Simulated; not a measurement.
# AgB3: a trial structure relaxed, part 4 of 4

Where does AgB3 go from the start given, Li3N type (P6/mmm, No. 191)?

DFT PBE, scalar-relativistic, plane waves, PAW.

## 9. Relaxing cell and atoms (the lower structure)

File input.yaml:

```yaml
crystal:
  lattice:
    - [3.5930262131, 0.0, 0.0]
    - [0.0, 1.4515602315, 4.0293338888]
    - [0.0, -1.4515602315, 4.0293338888]
  atoms:
    - { symbol: Ag, position: [0.5, 0.0784508988, 0.0784508988] }
    - { symbol: B, position: [0.2452614011, 0.8154731427, 0.8154731427] }
    - { symbol: B, position: [0.7547385989, 0.8154731427, 0.8154731427] }
    - { symbol: B, position: [0.0, 0.2905728384, 0.2905728384] }
basis:
  ecutwfc: 420
kpoints:
  mp_grid: { grid: [14, 16, 16] }
hamiltonian:
  xc: pbe
scf:
  occupations: { method: gaussian, width: 0.1 }
output:
  forces: true
  stress: true
  eigenvalues: true
relax:
  adjacent_minimum: "off"
  f_tol: 0.01
  max_steps: 80
  cell: { stress_tol: 0.05 }
```

Run with:

```
dft run input.yaml --threads 1 --pin off --max-ram 2560MiB --backend cpu --events-out ev --progress --plain --runs-dir out
```

Standard output:

```text
Warning: RAYON_NUM_THREADS=1 ignored (pool sized by the plan → 1); use --threads N
Engine: dft, x86_64-unknown-linux-gnu
Pseudopotentials: kind: paw
Pseudopotential: Ag, paw, valence charge 19, recommended cutoff 420 eV (normal), Ag.paw
Pseudopotential: B, paw, valence charge 3, recommended cutoff 420 eV (normal), B.paw
Functional definition: PBE
  parameter kappa = 0.804
  parameter beta = 0.06672455060314922
  exchange = pbe_x(kappa = kappa, mu = beta*pi^2/3)
  correlation = pbe_c(beta = beta)
Crystal: 4 atoms, lattice volume = 42.030 Å³
Basis set: ecut = 420 eV, 821 PW (Γ), exchange–correlation on 50×60×60 points (8 copies of the dense FFT grid, shifted against one another)
Bands: 18, of which v1, the nominal top of the filled ones, is band 14 counted from 1 (13 counted from 0)
Symmetry: 4 space group operations
Space group: Amm2 (ITA 38), of the structure as read, at distance tolerance 3.5e-5 Å
k-points: 584 of 3584 (time reversal used)
Non-local potential: Ag, projectors of the file, l = 0: 3, l = 1: 2, l = 2: 2, l = 3: 1
Non-local potential: B, projectors of the file, l = 0: 2, l = 1: 2, l = 2: 1
PAW form: soft (Blöchl's): semilocal exchange-correlation on the pseudo side does not see the compensation charge
PAW one-centre angular grid: Ag, 590 points (default); XC on 64 Gauss nodes
PAW one-centre angular grid: B, 110 points (default); XC on 64 Gauss nodes
Initial density: superposition of atomic densities (neutral atoms: chi_scale 0, normalization atom), corrected by the library's trained network
Initial wavefunctions: pseudopotential atomic-orbital guess
Functional: x = pbe(κ = 0.804, μ = 0.2195149727645171), c = pbe(β = 0.06672455060314922)
SCF iter   1: F=—  HF=-8056.694866 eV  |F-HF|=—  |Δ(HF+E_count)|=         —  Δρ=7.12e-3  dr2=3.00e-2  ethr=1.77e-3  ⟨swp⟩=4.8  Hψ=44129  notcnv=0
preconditioner: auto → Kerker (q_TF=auto, 2.550 Å⁻¹)  [metal: Δε(μ)=0.002 eV  Ē_g=9.813 eV  σ=0.100 eV  W_gap=0.01  n_scr=12 (ndim 8)  ℏωp=25.6 eV  f_vac=0.002  D(μ)=0.58/eV (n_scr^D=2)]
SCF iter   2: F=—  HF=-8056.689791 eV  |F-HF|=—  |Δ(HF+E_count)|=   5.08e-3  Δρ=3.90e-3  dr2=8.12e-3  ethr=1.07e-4  ⟨swp⟩=1.0  Hψ=15204  notcnv=0
SCF iter   3: F=—  HF=-8056.687924 eV  |F-HF|=—  |Δ(HF+E_count)|=   1.87e-3  Δρ=1.17e-3  dr2=8.91e-4  ethr=2.90e-5  ⟨swp⟩=2.4  Hψ=15332  notcnv=0
SCF iter   4: F=—  HF=-8056.687771 eV  |F-HF|=—  |Δ(HF+E_count)|=   1.53e-4  Δρ=3.17e-4  dr2=4.10e-5  ethr=3.18e-6  ⟨swp⟩=2.2  Hψ=15127  notcnv=0
SCF iter   5: F=—  HF=-8056.687738 eV  |F-HF|=—  |Δ(HF+E_count)|=   3.30e-5  Δρ=7.87e-5  dr2=2.94e-6  ethr=1.47e-7  ⟨swp⟩=2.2  Hψ=16098  notcnv=0
SCF iter   6: F=—  HF=-8056.687739 eV  |F-HF|=—  |Δ(HF+E_count)|=   5.30e-7  Δρ=1.65e-5  dr2=2.10e-7  ethr=1.05e-8  ⟨swp⟩=2.5  Hψ=16198  notcnv=0
SCF iter   7: F=-8056.687739 eV  HF=-8056.687739 eV  |F-HF|=4.13e-10  |Δ(HF+E_count)|=   3.50e-8  Δρ=6.52e-6  dr2=2.46e-8  ethr=3.57e-10  ⟨swp⟩=4.7  Hψ=40299  notcnv=0
the search or the solves at the SCF's close seem to have found levels that the self-consistency loop had missed (the run counts 1). By its estimate they hold under 1e-12 electrons; where the run keeps them, the occupations were computed again with them
SCF 1 converged in 7 iterations: F = -8056.687739 eV  dr2 = 2.46e-8
relax step   1: F+E_penalty+E_count = -8056.68773872 eV  Δ(F+E_penalty+E_count) = +0.000e0 eV  max|allowed force component| = 1.392e-1 eV/Å  Δτ_max = 0.0000 Å  P = +0.233 GPa  Ω = 42.030 Å³  (7 SCF iters, dr2 threshold 1.00e-7 eV, accepted)
Crystal: 4 atoms, lattice volume = 42.131 Å³
Basis set: ecut = 420 eV, 827 PW (Γ), exchange–correlation on 50×60×60 points (8 copies of the dense FFT grid, shifted against one another)
Initial density: handed on by an earlier stage of this run
Initial wavefunctions: those handed on with the density
iter 1 solved again at ethr=3.47e-6 eV; its pass at ethr=3.10e-3 eV (dr2=9.72e-4 eV) is discarded
SCF iter   1: F=—  HF=-8056.690777 eV  |F-HF|=—  |Δ(HF+E_count)|=         —  Δρ=1.42e-3  dr2=1.02e-3  ethr=3.47e-6  ⟨swp⟩=2.0  Hψ=59117  notcnv=0
preconditioner: auto → Kerker (q_TF=auto, 2.549 Å⁻¹)  [metal: Δε(μ)=0.006 eV  Ē_g=9.747 eV  σ=0.100 eV  W_gap=0.03  n_scr=12 (ndim 8)  ℏωp=25.6 eV  f_vac=0.001  D(μ)=0.58/eV (n_scr^D=2)]
SCF iter   2: F=—  HF=-8056.690576 eV  |F-HF|=—  |Δ(HF+E_count)|=   2.01e-4  Δρ=6.61e-4  dr2=2.11e-4  ethr=3.47e-6  ⟨swp⟩=2.2  Hψ=15456  notcnv=0
SCF iter   3: F=—  HF=-8056.690504 eV  |F-HF|=—  |Δ(HF+E_count)|=   7.17e-5  Δρ=2.09e-4  dr2=2.44e-5  ethr=7.52e-7  ⟨swp⟩=2.3  Hψ=14920  notcnv=0
SCF iter   4: F=—  HF=-8056.690497 eV  |F-HF|=—  |Δ(HF+E_count)|=   6.56e-6  Δρ=4.32e-5  dr2=8.86e-7  ethr=8.70e-8  ⟨swp⟩=2.0  Hψ=15761  notcnv=0
SCF iter   5: F=-8056.690497 eV  HF=-8056.690497 eV  |F-HF|=3.20e-9  |Δ(HF+E_count)|=   1.22e-7  Δρ=1.08e-5  dr2=6.24e-8  ethr=1.43e-9  ⟨swp⟩=5.2  Hψ=46595  notcnv=0
SCF 2 converged in 5 iterations: F = -8056.690497 eV  dr2 = 6.24e-8
relax step   2: F+E_penalty+E_count = -8056.69049726 eV  Δ(F+E_penalty+E_count) = -2.759e-3 eV  max|allowed force component| = 1.211e-1 eV/Å  Δτ_max = 0.0087 Å  P = +0.018 GPa  Ω = 42.131 Å³  energy of the carried Pulay correction = -1.389e-4 eV  (5 SCF iters, dr2 threshold 4.00e-7 eV, accepted)
Crystal: 4 atoms, lattice volume = 42.170 Å³
iter 1 solved again at ethr=2.12e-5 eV; its pass at ethr=3.10e-3 eV (dr2=5.95e-3 eV) is discarded
SCF iter   1: F=—  HF=-8056.695262 eV  |F-HF|=—  |Δ(HF+E_count)|=         —  Δρ=3.72e-3  dr2=5.91e-3  ethr=2.12e-5  ⟨swp⟩=1.3  Hψ=59688  notcnv=0
preconditioner: auto → Kerker (q_TF=auto, 2.548 Å⁻¹)  [metal: Δε(μ)=0.009 eV  Ē_g=9.729 eV  σ=0.100 eV  W_gap=0.05  n_scr=12 (ndim 8)  ℏωp=25.6 eV  f_vac=0.000  D(μ)=0.57/eV (n_scr^D=2)]
SCF iter   2: F=—  HF=-8056.694157 eV  |F-HF|=—  |Δ(HF+E_count)|=   1.11e-3  Δρ=2.00e-3  dr2=1.75e-3  ethr=2.11e-5  ⟨swp⟩=1.1  Hψ=10620  notcnv=0
SCF iter   3: F=—  HF=-8056.693656 eV  |F-HF|=—  |Δ(HF+E_count)|=   5.01e-4  Δρ=5.90e-4  dr2=1.58e-4  ethr=6.26e-6  ⟨swp⟩=2.1  Hψ=15722  notcnv=0
SCF iter   4: F=—  HF=-8056.693590 eV  |F-HF|=—  |Δ(HF+E_count)|=   6.63e-5  Δρ=1.17e-4  dr2=8.37e-6  ethr=5.65e-7  ⟨swp⟩=2.4  Hψ=16865  notcnv=0
SCF iter   5: F=—  HF=-8056.693589 eV  |F-HF|=—  |Δ(HF+E_count)|=   1.02e-6  Δρ=4.36e-5  dr2=1.13e-6  ethr=2.99e-8  ⟨swp⟩=2.3  Hψ=16281  notcnv=0
SCF iter   6: F=-8056.693589 eV  HF=-8056.693589 eV  |F-HF|=5.95e-9  |Δ(HF+E_count)|=   9.90e-8  Δρ=1.13e-5  dr2=8.55e-8  ethr=1.43e-9  ⟨swp⟩=5.2  Hψ=46465  notcnv=0
SCF 3 converged in 6 iterations: F = -8056.693589 eV  dr2 = 8.55e-8
relax step   3: F+E_penalty+E_count = -8056.69358862 eV  Δ(F+E_penalty+E_count) = -3.091e-3 eV  max|allowed force component| = 4.160e-2 eV/Å  Δτ_max = 0.0290 Å  P = +0.264 GPa  Ω = 42.170 Å³  energy of the carried Pulay correction = -1.929e-4 eV  (6 SCF iters, dr2 threshold 4.00e-7 eV, accepted)
Crystal: 4 atoms, lattice volume = 42.288 Å³
iter 1 solved again at ethr=1.50e-6 eV; its pass at ethr=3.10e-3 eV (dr2=4.19e-4 eV) is discarded
SCF iter   1: F=—  HF=-8056.693687 eV  |F-HF|=—  |Δ(HF+E_count)|=         —  Δρ=7.70e-4  dr2=4.46e-4  ethr=1.50e-6  ⟨swp⟩=3.0  Hψ=57157  notcnv=0
preconditioner: auto → Kerker (q_TF=auto, 2.547 Å⁻¹)  [metal: Δε(μ)=0.024 eV  Ē_g=9.709 eV  σ=0.100 eV  W_gap=0.13  n_scr=12 (ndim 8)  ℏωp=25.5 eV  f_vac=0.000  D(μ)=0.56/eV (n_scr^D=2)]
SCF iter   2: F=—  HF=-8056.693600 eV  |F-HF|=—  |Δ(HF+E_count)|=   8.70e-5  Δρ=4.09e-4  dr2=1.24e-4  ethr=1.50e-6  ⟨swp⟩=1.1  Hψ=10989  notcnv=0
SCF iter   3: F=—  HF=-8056.693540 eV  |F-HF|=—  |Δ(HF+E_count)|=   5.94e-5  Δρ=1.39e-4  dr2=1.77e-5  ethr=4.44e-7  ⟨swp⟩=2.4  Hψ=16046  notcnv=0
SCF iter   4: F=—  HF=-8056.693535 eV  |F-HF|=—  |Δ(HF+E_count)|=   5.10e-6  Δρ=3.64e-5  dr2=8.42e-7  ethr=6.32e-8  ⟨swp⟩=2.4  Hψ=14876  notcnv=0
SCF iter   5: F=-8056.693535 eV  HF=-8056.693535 eV  |F-HF|=7.69e-9  |Δ(HF+E_count)|=   1.52e-7  Δρ=9.79e-6  dr2=5.96e-8  ethr=1.43e-9  ⟨swp⟩=5.1  Hψ=46275  notcnv=0
SCF 4 converged in 5 iterations: F = -8056.693535 eV  dr2 = 5.96e-8
relax step   4: F+E_penalty+E_count = -8056.69353516 eV  Δ(F+E_penalty+E_count) = +5.346e-5 eV  max|allowed force component| = 1.014e-2 eV/Å  Δτ_max = 0.0019 Å  P = -0.279 GPa  Ω = 42.288 Å³  energy of the carried Pulay correction = -3.545e-4 eV  (5 SCF iters, dr2 threshold 4.00e-7 eV, accepted)
Crystal: 4 atoms, lattice volume = 42.215 Å³
iter 1 solved again at ethr=5.32e-7 eV; its pass at ethr=3.10e-3 eV (dr2=1.49e-4 eV) is discarded
SCF iter   1: F=—  HF=-8056.693772 eV  |F-HF|=—  |Δ(HF+E_count)|=         —  Δρ=4.32e-4  dr2=1.60e-4  ethr=5.32e-7  ⟨swp⟩=1.1  Hψ=49430  notcnv=0
preconditioner: auto → Kerker (q_TF=auto, 2.548 Å⁻¹)  [metal: Δε(μ)=0.025 eV  Ē_g=9.711 eV  σ=0.100 eV  W_gap=0.14  n_scr=12 (ndim 8)  ℏωp=25.6 eV  f_vac=0.000  D(μ)=0.57/eV (n_scr^D=2)]
SCF iter   2: F=—  HF=-8056.693730 eV  |F-HF|=—  |Δ(HF+E_count)|=   4.17e-5  Δρ=2.06e-4  dr2=3.90e-5  ethr=5.32e-7  ⟨swp⟩=2.0  Hψ=14215  notcnv=0
SCF iter   3: F=—  HF=-8056.693719 eV  |F-HF|=—  |Δ(HF+E_count)|=   1.17e-5  Δρ=7.18e-5  dr2=6.13e-6  ethr=1.39e-7  ⟨swp⟩=2.5  Hψ=15133  notcnv=0
SCF iter   4: F=-8056.693717 eV  HF=-8056.693717 eV  |F-HF|=7.05e-8  |Δ(HF+E_count)|=   1.95e-6  Δρ=1.92e-5  dr2=2.20e-7  ethr=1.29e-9  ⟨swp⟩=3.2  Hψ=43796  notcnv=0
SCF 5 converged in 4 iterations: F = -8056.693717 eV  dr2 = 2.20e-7
relax step   5: F+E_penalty+E_count = -8056.69371680 eV  Δ(F+E_penalty+E_count) = -1.816e-4 eV  max|allowed force component| = 5.275e-3 eV/Å  Δτ_max = 0.0015 Å  P = +0.012 GPa  Ω = 42.215 Å³  energy of the carried Pulay correction = -2.538e-4 eV  (4 SCF iters, dr2 threshold 3.60e-7 eV, accepted)
Basis set: ecut = 420 eV, 827 PW (Γ), exchange–correlation on 48×60×60 points (8 copies of the dense FFT grid, shifted against one another)
Initial wavefunctions: pseudopotential atomic-orbital guess (no wavefunctions were taken with the density)
iter 1 solved again at ethr=1.60e-8 eV; its pass at ethr=3.10e-3 eV (dr2=4.48e-6 eV) is discarded
SCF iter   1: F=—  HF=-8056.693973 eV  |F-HF|=—  |Δ(HF+E_count)|=         —  Δρ=3.36e-5  dr2=2.64e-7  ethr=1.60e-8  ⟨swp⟩=3.7  Hψ=75496  notcnv=0
preconditioner: auto → Kerker (q_TF=auto, 2.548 Å⁻¹)  [metal: Δε(μ)=0.028 eV  Ē_g=9.715 eV  σ=0.100 eV  W_gap=0.15  n_scr=12 (ndim 8)  ℏωp=25.6 eV  f_vac=0.000  D(μ)=0.57/eV (n_scr^D=2)]
SCF iter   2: F=—  HF=-8056.693954 eV  |F-HF|=—  |Δ(HF+E_count)|=   1.85e-5  Δρ=1.97e-5  dr2=1.31e-7  ethr=9.42e-10  ⟨swp⟩=1.2  Hψ=11299  notcnv=0
SCF iter   3: F=—  HF=-8056.693954 eV  |F-HF|=—  |Δ(HF+E_count)|=   8.08e-8  Δρ=3.93e-6  dr2=1.05e-8  ethr=4.69e-10  ⟨swp⟩=2.4  Hψ=16124  notcnv=0
SCF iter   4: F=—  HF=-8056.693954 eV  |F-HF|=—  |Δ(HF+E_count)|=   3.11e-9  Δρ=1.26e-6  dr2=6.47e-10  ethr=3.74e-11  ⟨swp⟩=2.1  Hψ=15861  notcnv=0
SCF iter   5: F=—  HF=-8056.693954 eV  |F-HF|=—  |Δ(HF+E_count)|=  2.31e-10  Δρ=6.33e-7  dr2=2.01e-10  ethr=2.31e-12  ⟨swp⟩=2.4  Hψ=18037  notcnv=0
SCF iter   6: F=-8056.693954 eV  HF=-8056.693954 eV  |F-HF|=2.73e-12  |Δ(HF+E_count)|=  1.55e-11  Δρ=1.86e-7  dr2=2.42e-11  ethr=1.00e-12  ⟨swp⟩=3.1  Hψ=41624  notcnv=0
SCF 6 converged in 6 iterations: F = -8056.693954 eV  dr2 = 2.42e-11
relax step   6: F+E_penalty+E_count = -8056.69395423 eV  Δ(F+E_penalty+E_count) = -2.374e-4 eV  max|allowed force component| = 5.324e-3 eV/Å  Δτ_max = 0.0000 Å  P = +0.019 GPa  Ω = 42.215 Å³  stress off target by 4.01e-2 GPa  SCF on the basis re-selected at this cell (its energy is not comparable with the rows above)  (6 SCF iters)
basis re-selected at this cell: Δ(F+E_penalty+E_count) = -2.374e-4 eV, ΔP = +0.007 GPa vs the last step (what re-selecting the basis moved, of the pressure what is left beyond the Pulay correction that the steps carried, after the strain that the cell walked since its last selection, with what the two solves' SCF thresholds leave and, on support functions, any second-order correction that the steps lacked; it is no measure of the basis error at this ecutwfc). The dense FFT grid was sized anew with the basis: this SCF ran on 24×30×30 points, the steps before it on 25×30×30, so part of this shift can come from that change (see relax.cell in the input reference). This SCF's stress stands 4.01e-2 GPa from its target on what of the cell is left free (relax.cell.stress_tol is 5.00e-2 GPa) and its largest allowed force component is 5.32e-3 eV/Å (relax.f_tol is 1.00e-2 eV/Å): within both
SCF converged after 6 iterations
Free energy (F): -8056.693954 eV
Harris-Foulkes:  -8056.693954 eV  (|F-HF|=2.73e-12)
Internal energy: -8056.691111 eV  (E = F + TS)
E sigma→0 (E₀):  -8056.692533 eV
Entropy (-TS):   -0.002843 eV (-0.711 meV/atom)
Fermi energy:    11.689828 eV
--- Per-component energies (eV) ---
  E_band       = -301.238654
  E_kinetic    = 670.658839
  E_local      = -3044.427326  (includes V_loc(G=0)·N_el)
  E_nonlocal   = 114.726265
  E_hartree    = 1362.061441
  E_xc         = -280.154351
  E_vxc        = -347.873498  (∫ρ·V_xc dr)
  E_paw        = -4137.232274  (= ΣΔE_a)
  E_vpaw       = -418.446043  (= ΣTr[D̂ρ^β])
  E_aug_tail   = 0.000309  (compensation charges beyond the density's cutoff)
  E_ewald      = -2742.324014
  E_smearing   = -0.002843  (= −TS)
  E_closure    = 0.000000  (closes the sum)
  Σ components = -8056.693954   (vs F -8056.693954, Δ=0.00e0)
--- Forces (eV/Å), atoms counted from 1 ---
  atom   1  Ag     0.00000000     0.00000000    -0.00097349
  atom   2  B      0.00532366    -0.00000000     0.00127286
  atom   3  B     -0.00532366     0.00000000     0.00127286
  atom   4  B      0.00000000    -0.00000000    -0.00157056
  max |Σ_I F_I| component: 1.67e-6 eV/Å
--- Stress (GPa, compression-positive) ---
        0.025033       0.000000      -0.000000
        0.000000       0.040065      -0.000000
       -0.000000      -0.000000      -0.007745
  P = ⅓ Tr σ = 0.0191 GPa (0.191 kbar)
--- Band table (eV; the first three rows and the last of 584) ---
  k-point 0: bands = ["-80.6915", "-44.2064", "-44.1626", "-44.0996", "-1.8838", "4.8562", "5.6605", "6.3992", "6.6183", "7.0414", "7.6443", "7.9261", "8.6244", "9.2578", "12.9386", "17.6942", "18.2011", "18.4387"]
  k-point 1: bands = ["-80.6913", "-44.2061", "-44.1623", "-44.1026", "-1.8293", "4.8864", "5.6997", "6.3941", "6.4905", "7.0369", "7.5836", "7.9762", "8.7066", "9.1492", "12.9985", "18.0027", "18.0463", "18.3325"]
  k-point 2: bands = ["-80.6907", "-44.2054", "-44.1616", "-44.1112", "-1.6671", "4.9717", "5.7382", "6.2797", "6.3815", "6.9326", "7.4392", "8.0542", "8.9132", "8.9702", "13.1811", "17.5400", "17.6577", "18.2359"]
  k-point 583: bands = ["-80.6913", "-44.2066", "-44.1680", "-44.0994", "-0.4561", "2.3110", "5.9202", "6.3788", "6.8062", "7.2208", "7.2594", "7.4369", "8.6758", "9.4759", "14.5915", "14.9662", "17.3488", "19.5594"]
--- Relaxed structure (5 steps of the walk, 5 accepted, 1 SCFs on fresh bases) ---
  F+E_penalty+E_count = -8056.69395423 eV   max|allowed force component| = 5.324e-3 eV/Å   (the final SCF, on the basis selected at the relaxed cell)
  cell:  # Å, volume = 42.2148 Å³
    - [3.5741909293785983, 0.0, 0.0]
    - [0.0, 1.4540720980475312, 4.061360689081766]
    - [0.0, -1.4540720980475312, 4.061360689081766]
  atoms:
    - { symbol: Ag, position: [0.49999999999999994, 0.07722503236013328, 0.07722503236013328] }
    - { symbol: B, position: [0.24788961767685386, 0.8137454012424314, 0.8137454012424314] }
    - { symbol: B, position: [0.752110382323146, 0.8137454012424314, 0.8137454012424314] }
    - { symbol: B, position: [-1.3578831566539926e-19, 0.2952541877550037, 0.2952541877550037] }
```

It took 2.1 min on 1 thread of Intel Xeon 6975P-C (Granite Rapids), shared host; peak memory 0.79 GiB.

Relaxation path:

| step | E - E(step 1) (eV/cell) | largest force component (eV/Å) | pressure (GPa) | volume (Å³) |
| --- | --- | --- | --- | --- |
| 1 | 0.0000 | 0.1392 | 0.23 | 42.03 |
| 2 | -0.0028 | 0.1211 | 0.02 | 42.13 |
| 3 | -0.0059 | 0.0416 | 0.26 | 42.17 |
| 4 | -0.0058 | 0.0101 | -0.28 | 42.29 |
| 5 | -0.0060 | 0.0053 | 0.01 | 42.21 |
| 6 | -0.0062 | 0.0053 | 0.02 | 42.21 |

Step 1 is the start. Step 6 repeats the geometry before it on a plane-wave basis chosen anew for that cell, so its energy need not be comparable with the rows above.

Lengths and angles in the start's conventional setting:

|  | before | after | change |
| --- | --- | --- | --- |
| a (Å) | 3.593 | 3.574 | -0.5 % |
| b (Å) | 2.903 | 2.908 | +0.2 % |
| c (Å) | 8.059 | 8.123 | +0.8 % |
| volume (Å³/atom) | 10.51 | 10.55 | +0.4 % |
| shortest distance (Å) | 1.710 | 1.709 | 0.0 % |
| space group (0.01 Å) | Amm2 | Amm2 | same |

The run keeps the 4 symmetry operations of the start, so it could not have lowered the symmetry.

## 10. Ranking

What follows sums up all 4 parts.

Formation energies count from the elements, computed with the same settings in runs not shown here.

| candidate | start | space group at the end | atoms | volume (Å³/atom) | energy above the lowest (meV/atom) | gap on the mesh (eV) | formation energy (eV/atom) |
| --- | --- | --- | --- | --- | --- | --- | --- |
| A' | from a rattle test | Amm2 | 4 | 10.55 | 0.0 | 0.00 | +0.400 |
| A | Li3N type (P6/mmm, No. 191) | P6/mmm | 4 | 14.69 | 1815.0 | 0.00 | +2.215 |

In words: A' (Amm2) is lowest, 1815 meV/atom under A. Other structures, not tried here, may lie lower. The lowest formation energy here, +0.40 eV/atom, is positive, so the elements lie lower than the structures tried; another structure of the compound can lie lower.
